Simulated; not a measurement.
# YSb (CsCl type): Wannier inputs, tried as typed

Aim: run 2 Wannier inputs for YSb (CsCl type) as typed, and read from each log whether it ends well.

Program: an electronic-structure code. Level of theory: plane waves, PAW; the settings change from run to run, as each input shows. These are calculated values, not measurements.

## (1) The system as given

The structure is cubic, space group Pm-3m (No. 221). Conventional cell: a = 3.802 Å, b = 3.802 Å, c = 3.802 Å, α = 90.00°, β = 90.00°, γ = 90.00°. Y (site symmetry m-3m) has 8 Sb at 3.29 Å as nearest neighbours. Around Sb (site symmetry m-3m) lie 8 Y at 3.29 Å.

Structure file:

```cif
data_structure
_symmetry_space_group_name_H-M 'P 1'
_symmetry_Int_Tables_number 1
_cell_length_a 3.8024
_cell_length_b 3.8024
_cell_length_c 3.8024
_cell_angle_alpha 90.000
_cell_angle_beta 90.000
_cell_angle_gamma 90.000
_cell_volume 54.98
loop_
_atom_site_label
_atom_site_type_symbol
_atom_site_fract_x
_atom_site_fract_y
_atom_site_fract_z
_atom_site_occupancy
Y1 Y 0.00000 0.00000 0.00000 1
Sb1 Sb 0.50000 0.50000 0.50000 1
```

The cell was relaxed beforehand with r2SCAN; those runs aren't shown.

## (2) Run 1

input.yaml

```yaml
crystal:
  lattice:
    - [3.8024323532, 0.0, 0.0]
    - [0.0, 3.8024323532, 0.0]
    - [0.0, 0.0, 3.8024323532]
  atoms:
    - { symbol: "Y", position: [0.0, 0.0, 0.0] }
    - { symbol: Sb, position: [0.5, 0.5, 0.5] }
kpoints:
  mp_grid: { grid: [6, 6, 6] }
  band_path:
    path:
      - [[0.0, 0.0, 0.0], [-3.328752181078e-52, 0.5, -2.110414428503e-36], [0.5, 0.5, 2.110414428503e-36], [0.0, 0.0, 0.0], [0.5, 0.5, 0.5], [-3.328752181078e-52, 0.5, -2.110414428503e-36]]
      - [[0.5, 0.5, 0.5], [0.5, 0.5, 2.110414428503e-36]]
    npoints: 10
hamiltonian:
  xc: pbe
scf:
  occupations: { method: fermi_dirac, width: 0.02 }
  n_extra_bands: 7
output:
  forces: false
  stress: false
  eigenvalues: true
  wannier:
    kmesh: [4, 4, 4]
    projections: [{ species: "Y", l: f }]
    minimise: true
    write_hr: true
    conv_tol: 1.0e-08
    max_iter: 1000
    disentanglement: { window: [-14.12, 27.88], frozen_window: [3.88, 13.38] }
```

Launch:

```
> dft run input.yaml --threads 4 --pin off --max-ram 3686MiB --backend cpu --events-out ev --progress --plain --runs-dir out
```

The program printed:

```text
Error: inconsistent input (output.wannier.projections): the file of Y doesn't list 4f, and it can't be added: PBE doesn't bind the shell 4f of the free atom, whose level lies at +0.99 eV. Type an atom or ion with it (hamiltonian.pseudopotentials.projection_atoms), take another file or name another shell
```

It took 0.07 s on 4 threads of Arm Neoverse V2, shared host; peak memory 0.08 GiB.

What is wrong: The program refused the input. F orbitals are asked of an element that binds none here. To mend it, project on valence shells.

## (3) Run 2

input.yaml: that of step 2 with these lines changed.

```diff
@@ -19,3 +19,3 @@
   occupations: { method: fermi_dirac, width: 0.02 }
-  n_extra_bands: 7
+  n_extra_bands: 6
 output:
@@ -26,3 +26,3 @@
     kmesh: [4, 4, 4]
-    projections: [{ species: "Y", l: f }]
+    projections: [{ species: "Y", l: d, shell: 4 }]
     minimise: true
@@ -31,2 +31,2 @@
     max_iter: 1000
-    disentanglement: { window: [-14.12, 27.88], frozen_window: [3.88, 13.38] }
+    disentanglement: { window: [-10.35, 21.31], frozen_window: [8.3, 13.95] }
```

Launch:

```
> dft run input.yaml --threads 4 --pin off --max-ram 3686MiB --backend cpu --events-out ev --progress --plain --runs-dir out
```

The program printed:

```text
Warning: RAYON_NUM_THREADS=4 ignored (pool sized by the plan → 4); use --threads N
scf.n_extra_bands = 6 over 13 filled bands (N_el = 26.0): the run solves 19 bands
Engine: dft, aarch64-unknown-linux-gnu
Pseudopotentials: kind: paw
Pseudopotential: Y, paw, valence charge 11, recommended cutoff 420 eV (normal), Y.paw
Pseudopotential: Sb, paw, valence charge 15, recommended cutoff 420 eV (normal), Sb.paw
Functional definition: PBE
  parameter kappa = 0.804
  parameter beta = 0.06672455060314922
  exchange = pbe_x(kappa = kappa, mu = beta*pi^2/3)
  correlation = pbe_c(beta = beta)
Crystal: 2 atoms, lattice volume = 54.977 Å³
Basis set: ecut = 420 eV, 1045 PW (Γ)
Bands: 19, of which v1, the nominal top of the filled ones, is band 13 counted from 1 (12 counted from 0)
Symmetry: 48 space group operations
Space group: Pm-3m (ITA 221), of the structure as read, at distance tolerance 3.8e-5 Å
k-points: 20 of 216
Non-local potential: Y, projectors of the file, l = 0: 3, l = 1: 2, l = 2: 2, l = 3: 1
Non-local potential: Sb, projectors of the file, l = 0: 2, l = 1: 2, l = 2: 2, l = 3: 2
PAW form: soft (Blöchl's): semilocal exchange-correlation on the pseudo side does not see the compensation charge
PAW one-centre angular grid: Y, 590 points (default); XC on 64 Gauss nodes
PAW one-centre angular grid: Sb, 590 points (default); XC on 64 Gauss nodes
Initial density: superposition of atomic densities (neutral atoms: chi_scale 0, normalization atom), corrected by the library's trained network
Initial wavefunctions: pseudopotential atomic-orbital guess
Functional: x = pbe(κ = 0.804, μ = 0.2195149727645171), c = pbe(β = 0.06672455060314922)
SCF iter   1: F=—  HF=-10334.816433 eV  |F-HF|=—  |Δ(HF+E_count)|=         —  Δρ=5.14e-3  dr2=3.51e-2  ethr=1.77e-3  ⟨swp⟩=6.2  Hψ=1943  notcnv=0
preconditioner: auto → Resta (q_TF=auto, 2.408 Å⁻¹)  ε∞=4.8  [insulator: Δε(μ)=0.149 eV  Ē_g=7.230 eV  σ=0.020 eV  W_gap=0.61  n_scr=18 (ndim 8)  ℏωp=14.2 eV  f_vac=0.000  D(μ)=1.49/eV (n_scr^D=6)  ε∞_Penn≈4.8]
SCF iter   2: F=—  HF=-10334.808080 eV  |F-HF|=—  |Δ(HF+E_count)|=   8.35e-3  Δρ=2.39e-3  dr2=5.06e-3  ethr=1.35e-4  ⟨swp⟩=2.0  Hψ=629  notcnv=0  defer=22
SCF iter   3: F=—  HF=-10334.807359 eV  |F-HF|=—  |Δ(HF+E_count)|=   7.21e-4  Δρ=6.95e-4  dr2=2.09e-4  ethr=1.95e-5  ⟨swp⟩=2.0  Hψ=516  notcnv=0  defer=22
SCF iter   4: F=—  HF=-10334.807419 eV  |F-HF|=—  |Δ(HF+E_count)|=   6.01e-5  Δρ=2.15e-4  dr2=2.12e-5  ethr=8.06e-7  ⟨swp⟩=2.1  Hψ=413  notcnv=0  defer=22
SCF iter   5: F=—  HF=-10334.807429 eV  |F-HF|=—  |Δ(HF+E_count)|=   1.03e-5  Δρ=3.92e-5  dr2=7.83e-7  ethr=8.17e-8  ⟨swp⟩=2.0  Hψ=449  notcnv=0  defer=22
SCF iter   6: F=-10334.807429 eV  HF=-10334.807429 eV  |F-HF|=6.86e-9  |Δ(HF+E_count)|=   4.88e-7  Δρ=5.62e-6  dr2=8.87e-9  ethr=3.85e-10  ⟨swp⟩=7.3  Hψ=1330  notcnv=0
SCF 1 converged in 6 iterations: F = -10334.807429 eV  dr2 = 8.87e-9
NSCF: frozen V_eff on 62 k-points
NSCF: frozen V_eff on 13 k-points
the Wannier pass solved 13 of the 64 points of its mesh, and has the states at the others by symmetry: states obtained by the crystal's operations at points that were solved too leave a residual of 1.87e-13 eV (read by the count's bands and the next), within 4.17e-6 eV
NSCF: frozen V_eff on 13 k-points
the Wannier pass solved 13 of the 64 points of its mesh, and has the states at the others by symmetry: states obtained by the crystal's operations at points that were solved too leave a residual of 2.95e-13 eV (read by the count's bands and the next), within 4.17e-6 eV
NSCF: frozen V_eff on 13 k-points
the Wannier pass solved 13 of the 64 points of its mesh, and has the states at the others by symmetry: states obtained by the crystal's operations at points that were solved too leave a residual of 3.04e-13 eV (read by the count's bands and the next), within 4.17e-6 eV
SCF converged after 6 iterations
Free energy (F): -10334.807429 eV
Harris-Foulkes:  -10334.807429 eV  (|F-HF|=6.86e-9)
Internal energy: -10334.805461 eV  (E = F + TS)
E sigma→0 (E₀):  -10334.806445 eV
Entropy (-TS):   -0.001969 eV (-0.984 meV/atom)
Fermi energy:    11.553245 eV
--- Per-component energies (eV) ---
  E_band       = -240.077152
  E_kinetic    = 513.392331
  E_local      = -2053.142088  (includes V_loc(G=0)·N_el)
  E_nonlocal   = 412.735613
  E_hartree    = 866.791630
  E_xc         = -312.766814
  E_vxc        = -296.762637  (∫ρ·V_xc dr)
  E_paw        = -7401.891332  (= ΣΔE_a)
  E_vpaw       = -549.882822  (= ΣTr[D̂ρ^β])
  E_aug_tail   = 0.000002  (compensation charges beyond the density's cutoff)
  E_ewald      = -2359.924802
  E_smearing   = -0.001969  (= −TS)
  E_closure    = -0.000000  (closes the sum)
  Σ components = -10334.807429   (vs F -10334.807429, Δ=0.00e0)
--- Band table (eV; the first three rows and the last of 20) ---
  k-point 0: bands = ["-31.6619", "-16.7777", "-16.7777", "-16.7736", "-16.7736", "-16.7736", "-11.5768", "-11.5768", "-11.5768", "0.9731", "10.8734", "10.8734", "11.8828", "11.8828", "11.8828", "14.5758", "14.5758", "14.5758", "14.7328"]
  k-point 1: bands = ["-31.6593", "-16.7775", "-16.7757", "-16.7757", "-16.7735", "-16.7727", "-11.6261", "-11.5708", "-11.5708", "1.2403", "9.3995", "11.0226", "11.5482", "11.5482", "12.4055", "14.6212", "15.0867", "15.0867", "16.0578"]
  k-point 2: bands = ["-31.6539", "-16.7796", "-16.7796", "-16.7771", "-16.7732", "-16.7627", "-11.7227", "-11.5589", "-11.5589", "1.9117", "7.3566", "11.0362", "11.0362", "11.3750", "13.9233", "14.7155", "16.2596", "16.2596", "17.1500"]
  k-point 19: bands = ["-31.6309", "-16.7896", "-16.7896", "-16.7896", "-16.7461", "-16.7461", "-11.6988", "-11.6988", "-11.6988", "4.0963", "7.7560", "7.7560", "7.7560", "14.3060", "14.3060", "14.3060", "16.0311", "16.0311", "17.7688"]
WARN: one of the run's output files is refused, and neither it nor the files that depend on it are written in full: <dir> frozen window holds 6 > num_wann = 5 bands at ik = 10 (ik counts from 0, the k-points of the .win, .mmn and .eig files from 1)
Error: frozen window holds 6 > num_wann = 5 bands at ik = 10 (ik counts from 0, the k-points of the .win, .mmn and .eig files from 1)
```

Wall time 1.7 s (4 threads of Arm Neoverse V2, shared host); peak memory 0.32 GiB.

Diagnosis: It ended in an error. The frozen window holds more states than there are functions. Fix: project on all shells that make up the frozen bands, or narrow the frozen window.

## (4) How the runs ended

| run | settings | ended | fault | time |
| --- | --- | --- | --- | --- |
| 1 | PBE, 7 functions, 4×4×4, window -14.12 to 27.88 eV, frozen 3.88 to 13.38 eV | refused | f orbitals are asked of an element that binds none here | 0.07 s |
| 2 | PBE, 5 functions, 4×4×4, window -10.35 to 21.31 eV, frozen 8.3 to 13.95 eV | stopped by an error | the frozen window holds more states than there are functions | 1.7 s |

1 refused, 1 stopped by an error. No run passed without a fault or warning, so no result is quoted.
